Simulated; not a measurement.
# Cl3H3O2W: molecular dynamics

The plan is to follow the molecule's vibrations and see whether its bonds hold. The start is relaxed first. Runs: 100 steps of 1 fs under a Langevin thermostat, set from 1000 K to 2000 K by a schedule; 100 steps of 0.5 fs under a Nosé-Hoover thermostat at 300 K; 100 steps of 0.5 fs under a Langevin thermostat at 300 K.

All numbers below are computed with an electronic-structure code (RKS B3LYP-D4/def2-SVP).

## (1) Starting point

Bond lengths: W1–Cl2 2.390 Å, W1–O3 1.940 Å, O3–H4 1.010 Å, W1–H5 1.720 Å, W1–Cl6 2.390 Å, W1–Cl7 2.390 Å, W1–O8 1.940 Å, O8–H9 1.010 Å. Angles (14 of 17 angles, heavy atoms first): Cl2–W1–O3 90.0°, Cl2–W1–Cl6 90.0°, Cl2–W1–Cl7 90.0°, Cl2–W1–O8 180.0°, O3–W1–Cl6 180.0°, O3–W1–Cl7 90.0°, O3–W1–O8 90.0°, Cl6–W1–Cl7 90.0°, Cl6–W1–O8 90.0°, Cl7–W1–O8 90.0°, Cl2–W1–H5 90.0°, O3–W1–H5 90.0°, H5–W1–Cl6 90.0°, H5–W1–Cl7 180.0°.

As a file:

```xyz
9

W     0.0000    0.0000    0.0000
Cl    0.0000    0.0000    2.3900
O     1.9400    0.0000    0.0000
H     2.2771   -0.9519   -0.0197
H     0.0000    1.7200    0.0000
Cl   -2.3900    0.0000    0.0000
Cl    0.0000   -2.3900    0.0000
O     0.0000    0.0000   -1.9400
H     0.5278    0.7924   -2.2771
```

## (2) Preparing the start

File input.yaml:

```yaml
crystal:
  periodic: [false, false, false]
  atoms:
    - { symbol: W, position_ang: [0.0, 0.0, 0.0] }
    - { symbol: Cl, position_ang: [0.0, 0.0, 2.39] }
    - { symbol: O, position_ang: [1.94, 0.0, 0.0] }
    - { symbol: H, position_ang: [2.2771, -0.9519, -0.0197] }
    - { symbol: H, position_ang: [0.0, 1.72, 0.0] }
    - { symbol: Cl, position_ang: [-2.39, 0.0, 0.0] }
    - { symbol: Cl, position_ang: [0.0, -2.39, 0.0] }
    - { symbol: O, position_ang: [0.0, 0.0, -1.94] }
    - { symbol: H, position_ang: [0.5278, 0.7924, -2.2771] }
basis:
  gaussian: { orbitals: def2-SVP }
hamiltonian:
  xc: b3lyp
  dispersion: d4
relax:
  f_tol: 0.02
  max_steps: 40
output:
  orbitals: {}
```

Command:

```
dft run input.yaml --threads 2 --pin off --max-ram 3072MiB --backend cpu --events-out ev --progress --plain --runs-dir out
```

Standard output (excerpt; [...] marks lines left out):

```text
Warning: RAYON_NUM_THREADS=2 ignored (pool sized by the plan → 2); use --threads N
[...]
Functional definition: B3LYP
[...]
1310 factors; integrals over basis functions are off by at most 2.3e-4 eV
[...]
mean field -43526.84357748 eV, -1599.5819979181 hartree, gradient 7.1e-5 eV, S^2 0.000000; 0 other end points of the search recorded, 0 dependent functions left out
[...]
reference -43526.84391000 eV, -1599.5820101379 hartree; 42, 42 occupied and 87, 87 virtual orbitals, 1310 factors
relax step   1: F+E_penalty+E_count = -43527.41208053 eV  Δ(F+E_penalty+E_count) = +0.000e0 eV  max|allowed force component| = 2.191e0 eV/Å  Δτ_max = 0.0000 Å  (35 SCF iters, accepted)
[...]
relax step   4: F+E_penalty+E_count = -43528.16290024 eV  Δ(F+E_penalty+E_count) = -1.046e-1 eV  max|allowed force component| = 1.327e0 eV/Å  Δτ_max = 0.1950 Å  (42 SCF iters, accepted)
[...]
relax step   7: F+E_penalty+E_count = -43528.32989546 eV  Δ(F+E_penalty+E_count) = -1.712e-2 eV  max|allowed force component| = 4.685e-1 eV/Å  Δτ_max = 0.1525 Å  (36 SCF iters, accepted)
[...]
relax step  10: F+E_penalty+E_count = -43528.34797470 eV  Δ(F+E_penalty+E_count) = -3.163e-3 eV  max|allowed force component| = 1.269e-1 eV/Å  Δτ_max = 0.0707 Å  (36 SCF iters, accepted)
[...]
relax step  11: F+E_penalty+E_count = -43528.34934320 eV  Δ(F+E_penalty+E_count) = -1.368e-3 eV  max|allowed force component| = 5.383e-2 eV/Å  Δτ_max = 0.0311 Å  (37 SCF iters, accepted)
[...]
relax step  12: F+E_penalty+E_count = -43528.34974214 eV  Δ(F+E_penalty+E_count) = -3.989e-4 eV  max|allowed force component| = 1.709e-2 eV/Å  Δτ_max = 0.0142 Å  (37 SCF iters, accepted)
1312 factors; integrals over basis functions are off by at most 2.6e-4 eV
mean field -43527.78351824 eV, -1599.6165401039 hartree, gradient 1.8e-5 eV, S^2 0.000000; 1 other end points of the search recorded, 0 dependent functions left out
[...]
reference -43527.78384153 eV, -1599.6165519848 hartree; 42, 42 occupied and 87, 87 virtual orbitals, 1312 factors
Total energy: -43528.35006543 eV, -1599.6373603293 hartree
Atom 0 at    -0.067270    -0.098438    -0.005919 Å, force     0.001107    -0.000748    -0.017088 eV/Å
Atom 1 at    -0.373850     0.474413     2.213105 Å, force    -0.004096    -0.003326     0.010161 eV/Å
Atom 2 at     1.805582    -0.284321    -0.374922 Å, force     0.003682     0.015364    -0.009644 eV/Å
Atom 3 at     2.196896    -1.167282    -0.280448 Å, force     0.002735    -0.011164     0.006446 eV/Å
Atom 4 at     0.563621     1.450913     0.198011 Å, force     0.004542    -0.000784    -0.001720 eV/Å
Atom 5 at    -2.336686    -0.499857    -0.242867 Å, force    -0.002515     0.002234    -0.003533 eV/Å
Atom 6 at     0.252318    -2.392103     0.560736 Å, force     0.000517     0.001937     0.004183 eV/Å
Atom 7 at    -0.215191     0.611795    -1.750222 Å, force    -0.008009    -0.000180     0.010976 eV/Å
Atom 8 at     0.529480     1.075381    -2.164276 Å, force     0.002036    -0.003334     0.000220 eV/Å
Dipole moment:     0.436315     0.193287    -0.349507 e Å
```

Wall time 82 s (2 threads of Arm Neoverse V1, shared host); peak memory 0.35 GiB.

Step by step:

```
step  energy from step 1 (eV)  largest force component (eV/Å)
   1                   0.0000                          2.1914
   2                  -0.5065                          1.6471
   3                  -0.6462                          1.4371
   4                  -0.7508                          1.3273
   5                  -0.8496                          0.7456
   6                  -0.9007                          0.6043
   7                  -0.9178                          0.4685
   8                  -0.9276                          0.2593
   9                  -0.9327                          0.2110
  10                  -0.9359                          0.1269
  11                  -0.9373                          0.0538
  12                  -0.9377                          0.0171
```

Step 1 is the start.

After: Bond lengths: W1–Cl2 2.312 Å, W1–O3 1.918 Å, O3–H4 0.970 Å, W1–H5 1.685 Å, W1–Cl6 2.317 Å, W1–Cl7 2.384 Å, W1–O8 1.889 Å, O8–H9 0.970 Å. Angles (14 of 17 angles, heavy atoms first): Cl2–W1–O3 109.8°, Cl2–W1–Cl6 90.6°, Cl2–W1–Cl7 91.6°, Cl2–W1–O8 141.5°, O3–W1–Cl6 156.9°, O3–W1–Cl7 79.7°, O3–W1–O8 86.3°, Cl6–W1–Cl7 89.4°, Cl6–W1–O8 83.9°, Cl7–W1–O8 126.3°, Cl2–W1–H5 72.9°, O3–W1–H5 75.3°, H5–W1–Cl6 122.6°, H5–W1–Cl7 143.7°.

## (3) Run 1

100 steps of 1 fs under a Langevin thermostat, set from 1000 K to 2000 K by a schedule, from the relaxed start.

File input.yaml:

```yaml
crystal:
  periodic: [false, false, false]
  atoms:
    - { symbol: W, position_ang: [-0.06727, -0.098438, -0.005919] }
    - { symbol: Cl, position_ang: [-0.37385, 0.474413, 2.213105] }
    - { symbol: O, position_ang: [1.805582, -0.284321, -0.374922] }
    - { symbol: H, position_ang: [2.196896, -1.167282, -0.280448] }
    - { symbol: H, position_ang: [0.563621, 1.450913, 0.198011] }
    - { symbol: Cl, position_ang: [-2.336686, -0.499857, -0.242867] }
    - { symbol: Cl, position_ang: [0.252318, -2.392103, 0.560736] }
    - { symbol: O, position_ang: [-0.215191, 0.611795, -1.750222] }
    - { symbol: H, position_ang: [0.52948, 1.075381, -2.164276] }
basis:
  gaussian: { orbitals: def2-SVP }
hamiltonian:
  xc: b3lyp
  dispersion: d4
md:
  timestep: 1.0
  n_steps: 100
  ensemble: nvt_langevin
  temperature: 1000.0
  initial_velocities: maxwell_boltzmann
  seed: 325518
  friction: 0.005
  temperature_schedule:
    - { n_steps: 25, end_temperature: 1000.0 }
    - { n_steps: 75, end_temperature: 2000.0 }
```

Command:

```
dft run input.yaml --threads 2 --pin off --max-ram 3072MiB --backend cpu --events-out ev --progress --plain --runs-dir out
```

Standard output (excerpt; [...] marks lines left out):

```text
Warning: RAYON_NUM_THREADS=2 ignored (pool sized by the plan → 2); use --threads N
[...]
[... 1 set-up line as earlier in the session ...]
[...]
1316 factors; integrals over basis functions are off by at most 1.8e-4 eV
[...]
mean field -43527.78353056 eV, -1599.6165405566 hartree, gradient 3.8e-5 eV, S^2 0.000000; 0 other end points of the search recorded, 0 dependent functions left out
[...]
reference -43527.78385403 eV, -1599.6165524440 hartree; 42, 42 occupied and 87, 87 virtual orbitals, 1316 factors
md step     0: t =     0.00 fs  T =   888.9 K (target 1000.0 K)  F+E_penalty+E_count = -43528.34975447 eV  E_kin = 1.034080 eV  (34 SCF iters)
[...]
md step    12: t =    12.00 fs  T =   484.9 K (target 1000.0 K)  F+E_penalty+E_count = -43527.69209641 eV  E_kin = 0.564135 eV  (36 SCF iters, 29 dispersion substeps)
[...]
md step    24: t =    24.00 fs  T =   446.8 K (target 1000.0 K)  F+E_penalty+E_count = -43527.60308051 eV  E_kin = 0.519815 eV  (36 SCF iters, 29 dispersion substeps)
[...]
md step    36: t =    36.00 fs  T =   596.6 K (target 1140.0 K)  F+E_penalty+E_count = -43527.71724260 eV  E_kin = 0.694017 eV  (37 SCF iters, 31 dispersion substeps)
[...]
md step    48: t =    48.00 fs  T =   794.7 K (target 1300.0 K)  F+E_penalty+E_count = -43527.77657460 eV  E_kin = 0.924557 eV  (37 SCF iters, 31 dispersion substeps)
md step    49: t =    49.00 fs  T =   799.4 K (target 1313.3 K)  F+E_penalty+E_count = -43527.79170712 eV  E_kin = 0.930024 eV  (37 SCF iters, 31 dispersion substeps)
```

## (4) The output, continued: dynamics from the start

Output, continued (excerpt; [...] marks lines left out):

```text
md step    50: t =    50.00 fs  T =   727.9 K (target 1326.7 K)  F+E_penalty+E_count = -43527.71506325 eV  E_kin = 0.846770 eV  (36 SCF iters, 31 dispersion substeps)
[...]
md step    62: t =    62.00 fs  T =  1214.5 K (target 1486.7 K)  F+E_penalty+E_count = -43527.94939570 eV  E_kin = 1.412821 eV  (37 SCF iters, 33 dispersion substeps)
[...]
md step    74: t =    74.00 fs  T =   684.7 K (target 1646.7 K)  F+E_penalty+E_count = -43527.20292260 eV  E_kin = 0.796574 eV  (36 SCF iters, 35 dispersion substeps)
[...]
md step    86: t =    86.00 fs  T =   884.3 K (target 1806.7 K)  F+E_penalty+E_count = -43527.17448986 eV  E_kin = 1.028768 eV  (37 SCF iters, 37 dispersion substeps)
[...]
md step    98: t =    98.00 fs  T =  1147.7 K (target 1966.7 K)  F+E_penalty+E_count = -43527.33095824 eV  E_kin = 1.335218 eV  (40 SCF iters, 37 dispersion substeps)
[...]
Total energy: -43527.17137568 eV, -1599.5940442797 hartree
Atom 0 at    -0.043588     0.061764    -0.096098 Å, force     3.865894    -2.020801     0.732697 eV/Å
Atom 1 at    -0.006093     0.246062     2.362384 Å, force    -0.281368     1.017271    -0.613160 eV/Å
Atom 2 at     1.705336    -0.605632    -0.201969 Å, force     0.358709    -1.391441     1.804843 eV/Å
Atom 3 at     1.972692    -1.361778     0.506040 Å, force    -0.854385     2.037091    -2.289594 eV/Å
Atom 4 at     0.594809     1.561298     0.344410 Å, force    -0.486907     0.283606    -0.111067 eV/Å
Atom 5 at    -2.209533    -0.230887    -0.208116 Å, force    -2.569437     0.048284     0.252893 eV/Å
Atom 6 at    -0.143802    -2.270871     0.846414 Å, force    -0.258404    -0.197536    -0.568192 eV/Å
Atom 7 at    -0.104541     0.411750    -1.978518 Å, force    -1.740624     0.074027     0.026938 eV/Å
Atom 8 at    -1.002576     0.427879    -2.456489 Å, force     1.966522     0.149498     0.764641 eV/Å
Dipole moment:    -0.127986     0.243691    -0.656763 e Å
```

It took 11 min on 2 threads of Arm Neoverse V1, shared host; peak memory 0.35 GiB.

## (5) The trajectory

One step in 8; energies are changes from step 0:

```
time (fs)  T (K)  potential energy change (meV/atom)
      0.0    889                                 0.0
      8.0    611                                48.6
     16.0    518                                74.3
     24.0    447                                83.0
     32.0    678                                57.0
     40.0    712                                51.2
     48.0    795                                63.7
     56.0    708                                80.3
     64.0    959                                73.3
     72.0    611                               125.1
     80.0   1093                               100.7
     88.0    830                               135.6
     96.0    870                               138.4
    100.0   1054                               131.0
```

time (fs), T (K) and a bar:
```
      0.0        889 ##################
      4.0        689 ##########
      9.0        714 ###########
     13.0        494 ###
     17.0        581 ######
     22.0        414 
     26.0        725 ############
     30.0        561 #####
     35.0        670 ##########
     39.0        666 #########
     43.0        810 ###############
     48.0        795 ##############
     52.0        788 ##############
     57.0        841 ################
     61.0       1218 ##############################
     65.0        918 ###################
     70.0        852 ################
     74.0        685 ##########
     78.0       1075 #########################
     83.0        915 ###################
     87.0        817 ###############
     91.0        851 ################
     96.0        870 #################
    100.0       1054 ########################
```

## (6) Snapshots as a file

Extended XYZ, with forces in eV/Å:

```xyz
9
time_fs=12.0 T=485 dE=0.6577
W    -0.072   -0.097    0.006    0.603   -0.837   -2.398
Cl   -0.308    0.480    2.149   -0.094    0.227    1.670
O     1.818   -0.192   -0.408    0.807   -2.722    1.148
H     2.321   -1.059   -0.127   -1.333    2.310   -0.713
H     0.277    1.460    0.071    0.814    1.643    0.819
Cl   -2.289   -0.531   -0.200   -1.091   -0.236    0.078
Cl    0.175   -2.419    0.587    0.531    0.033    0.171
O    -0.237    0.631   -1.681   -0.746   -1.131   -0.230
H     0.022    1.030   -2.498    0.509    0.714   -0.544
9
time_fs=25.0 T=564 dE=0.6109
W    -0.057   -0.089    0.000    0.207    0.700   -0.682
Cl   -0.242    0.469    2.156   -0.253   -0.154    2.232
O     1.780   -0.151   -0.396   -1.905    2.104   -1.465
H     2.333   -0.767   -0.037    2.758   -2.996    1.621
H     0.379    1.522    0.344   -0.172   -0.152   -0.829
Cl   -2.273   -0.529   -0.160   -1.444   -0.240    0.147
Cl    0.113   -2.422    0.640    0.633    0.330   -0.033
O    -0.287    0.594   -1.680    0.278    1.445   -2.257
H    -0.165    1.319   -2.356   -0.101   -1.038    1.268
9
time_fs=38.0 T=535 dE=0.7220
W    -0.044   -0.076   -0.009    0.252    1.806   -0.691
Cl   -0.187    0.443    2.238    0.176    0.280   -0.078
O     1.786   -0.177   -0.362    2.987   -2.671    1.442
H     2.562   -0.806    0.013   -2.704    1.985   -1.237
H     0.387    1.755   -0.057   -0.649   -1.491    0.797
Cl   -2.290   -0.508   -0.104   -0.666    0.038    0.016
Cl    0.065   -2.390    0.687    0.568    0.235   -0.185
O    -0.274    0.591   -1.768   -0.029   -1.215    0.448
H    -0.224    1.533   -1.864    0.065    1.031   -0.512
9
time_fs=50.0 T=728 dE=0.6347
W    -0.038   -0.050   -0.022    0.358   -0.513   -0.454
Cl   -0.148    0.434    2.315    0.130   -0.440    0.137
O     1.841   -0.277   -0.315   -3.075    2.189    0.126
H     2.389   -1.020   -0.284    1.635   -2.115    0.231
H     0.009    1.565    0.492    0.096    0.184   -1.008
Cl   -2.332   -0.476   -0.085    0.350    0.306   -0.142
Cl    0.024   -2.318    0.737    0.386    0.032    0.019
O    -0.223    0.584   -1.841    0.187    2.463    1.758
H    -0.242    1.609   -1.784   -0.067   -2.105   -0.666
9
time_fs=62.0 T=1214 dE=0.4004
W    -0.029   -0.019   -0.040   -0.758   -1.107    0.827
Cl   -0.132    0.411    2.389    0.296    0.041   -1.178
O     1.787   -0.410   -0.255   -0.054   -0.461   -0.362
H     2.152   -1.324   -0.365   -0.143    0.891    0.335
H    -0.176    1.568    0.272   -0.005    1.272    0.312
Cl   -2.368   -0.418   -0.090    0.758    0.321   -0.257
Cl    0.001   -2.232    0.771   -0.096   -0.984    0.204
O    -0.147    0.596   -1.795    0.586   -1.237    0.953
H    -0.405    1.336   -2.311   -0.584    1.262   -0.834
9
time_fs=75.0 T=739 dE=1.0571
W    -0.026    0.018   -0.061   -2.320    1.054    3.223
Cl   -0.102    0.355    2.420    0.226    0.410   -1.204
O     1.691   -0.558   -0.219    2.274   -1.018   -0.301
H     2.033   -1.513   -0.084   -0.685    2.011   -0.085
H    -0.271    1.798    0.192    0.445   -1.304    0.300
Cl   -2.402   -0.363   -0.121    1.164    0.242   -0.245
Cl   -0.010   -2.179    0.775   -0.868   -1.637    0.284
O    -0.097    0.604   -1.759   -1.293    0.087   -4.259
H    -0.568    0.658   -2.666    1.056    0.154    2.287
9
time_fs=88.0 T=830 dE=1.2202
W    -0.036    0.043   -0.078    1.080   -0.978    0.749
Cl   -0.047    0.286    2.397   -0.080   -0.008    0.302
O     1.734   -0.655   -0.213   -1.126    3.544   -1.557
H     1.843   -1.375    0.369    0.727   -2.024    1.326
H     0.015    1.514    0.857    0.199   -0.236   -1.442
Cl   -2.324   -0.297   -0.177    0.179    0.249   -0.055
Cl   -0.075   -2.204    0.806   -0.837   -0.674    0.071
O    -0.093    0.531   -1.908    1.551    0.638    2.515
H    -0.742    0.258   -2.509   -1.693   -0.512   -1.908
9
time_fs=100.0 T=1054 dE=1.1787
W    -0.044    0.062   -0.096    3.866   -2.021    0.733
Cl   -0.006    0.246    2.362   -0.281    1.017   -0.613
O     1.705   -0.606   -0.202    0.359   -1.391    1.805
H     1.973   -1.362    0.506   -0.854    2.037   -2.290
H     0.595    1.561    0.344   -0.487    0.284   -0.111
Cl   -2.209   -0.231   -0.208   -2.569    0.048    0.253
Cl   -0.144   -2.271    0.846   -0.258   -0.198   -0.568
O    -0.104    0.412   -1.978   -1.741    0.074    0.027
H    -1.003    0.428   -2.457    1.966    0.149    0.765
```

On run 1: Under a schedule from 1000 to 2000 K over 100 fs, the atoms average 995 K over the last tenth of the run. Such a rate, of order 10^16 K/s, is far beyond any furnace or quench, and the atoms lag the set-point. The bonds all hold.

## (7) Run 2

100 steps of 0.5 fs under a Nosé-Hoover thermostat at 300 K, starting from the last frame of an earlier run, with new velocities.

File input.yaml:

```yaml
crystal:
  periodic: [false, false, false]
  atoms:
    - { symbol: W, position_ang: [-0.043588, 0.061764, -0.096098] }
    - { symbol: Cl, position_ang: [-0.006093, 0.246062, 2.362384] }
    - { symbol: O, position_ang: [1.705336, -0.605632, -0.201969] }
    - { symbol: H, position_ang: [1.972692, -1.361778, 0.50604] }
    - { symbol: H, position_ang: [0.594809, 1.561298, 0.34441] }
    - { symbol: Cl, position_ang: [-2.209533, -0.230887, -0.208116] }
    - { symbol: Cl, position_ang: [-0.143802, -2.270871, 0.846414] }
    - { symbol: O, position_ang: [-0.104541, 0.41175, -1.978518] }
    - { symbol: H, position_ang: [-1.002576, 0.427879, -2.456489] }
basis:
  gaussian: { orbitals: def2-SVP }
hamiltonian:
  xc: b3lyp
  dispersion: d4
md:
  timestep: 0.5
  n_steps: 100
  ensemble: nvt_nose_hoover
  temperature: 300.0
  initial_velocities: maxwell_boltzmann
  seed: 903249
  nose_hoover: { tau: 20.0, chain_length: 5 }
```

Command:

```
dft run input.yaml --threads 2 --pin off --max-ram 3072MiB --backend cpu --events-out ev --progress --plain --runs-dir out
```

Standard output (excerpt; [...] marks lines left out):

```text
Warning: RAYON_NUM_THREADS=2 ignored (pool sized by the plan → 2); use --threads N
[...]
[... 1 set-up line as earlier in the session ...]
[...]
1319 factors; integrals over basis functions are off by at most 2.1e-4 eV
[...]
mean field -43526.59023189 eV, -1599.5726876395 hartree, gradient 5.6e-5 eV, S^2 0.000000; 0 other end points of the search recorded, 0 dependent functions left out
[...]
reference -43526.59055173 eV, -1599.5726993935 hartree; 42, 42 occupied and 87, 87 virtual orbitals, 1319 factors
md step     0: t =     0.00 fs  T =   300.0 K  F+E_penalty+E_count = -43527.17103772 eV  E_kin = 0.271446 eV  conserved = -43526.89959172 eV  (35 SCF iters)
[...]
md step    12: t =     6.00 fs  T =   483.8 K  F+E_penalty+E_count = -43527.35074895 eV  E_kin = 0.437725 eV  conserved = -43526.90296764 eV  (39 SCF iters, 13 dispersion substeps)
[...]
md step    24: t =    12.00 fs  T =   727.0 K  F+E_penalty+E_count = -43527.64651990 eV  E_kin = 0.657794 eV  conserved = -43526.90488293 eV  (39 SCF iters, 15 dispersion substeps)
[...]
md step    36: t =    18.00 fs  T =   619.4 K  F+E_penalty+E_count = -43527.75955989 eV  E_kin = 0.560449 eV  conserved = -43526.90105079 eV  (38 SCF iters, 15 dispersion substeps)
[...]
md step    48: t =    24.00 fs  T =   643.9 K  F+E_penalty+E_count = -43528.00285945 eV  E_kin = 0.582603 eV  conserved = -43526.90400938 eV  (38 SCF iters, 15 dispersion substeps)
md step    49: t =    24.50 fs  T =   673.2 K  F+E_penalty+E_count = -43528.04528676 eV  E_kin = 0.609159 eV  conserved = -43526.90528560 eV  (38 SCF iters, 15 dispersion substeps)
```

## (8) More of the same log: dynamics from the last frame of an earlier run

The log, continued (excerpt; [...] marks lines left out):

```text
md step    50: t =    25.00 fs  T =   672.3 K  F+E_penalty+E_count = -43528.05901653 eV  E_kin = 0.608297 eV  conserved = -43526.90536706 eV  (38 SCF iters, 15 dispersion substeps)
[...]
md step    62: t =    31.00 fs  T =   465.7 K  F+E_penalty+E_count = -43527.98946247 eV  E_kin = 0.421384 eV  conserved = -43526.90362316 eV  (39 SCF iters, 15 dispersion substeps)
[...]
md step    74: t =    37.00 fs  T =   384.2 K  F+E_penalty+E_count = -43528.00229320 eV  E_kin = 0.347638 eV  conserved = -43526.90321382 eV  (37 SCF iters, 15 dispersion substeps)
[...]
md step    86: t =    43.00 fs  T =   441.8 K  F+E_penalty+E_count = -43528.13675835 eV  E_kin = 0.399760 eV  conserved = -43526.90513830 eV  (39 SCF iters, 15 dispersion substeps)
[...]
Total energy: -43528.13979137 eV, -1599.6296328999 hartree
Atom 0 at    -0.016343    -0.024820    -0.045642 Å, force    -0.382733    -0.100869    -0.842691 eV/Å
Atom 1 at    -0.056209     0.487802     2.205818 Å, force     0.300387     0.323998     0.125477 eV/Å
Atom 2 at     1.808259    -0.429310    -0.308144 Å, force    -2.054850     2.585340    -0.040919 eV/Å
Atom 3 at     2.239469    -1.239963    -0.220889 Å, force     1.423870    -2.426325     0.410652 eV/Å
Atom 4 at    -0.149337     1.684533    -0.013788 Å, force     0.034685    -0.132224     0.513856 eV/Å
Atom 5 at    -2.392063    -0.159346    -0.169770 Å, force     0.848708    -0.004587    -0.062219 eV/Å
Atom 6 at    -0.131498    -2.311796     0.709472 Å, force    -0.097293    -0.078393    -0.131686 eV/Å
Atom 7 at    -0.044477     0.550485    -1.834290 Å, force     0.051846    -0.159069     0.111490 eV/Å
Atom 8 at    -0.331998     1.395194    -2.203827 Å, force    -0.124622    -0.007870    -0.083960 eV/Å
Dipole moment:     0.415066     0.326569    -0.515721 e Å
```

Run time: 11 min. Hardware: 2 threads of Arm Neoverse V1, shared host; peak memory 0.35 GiB.

(Continued in part 2 of 2.)
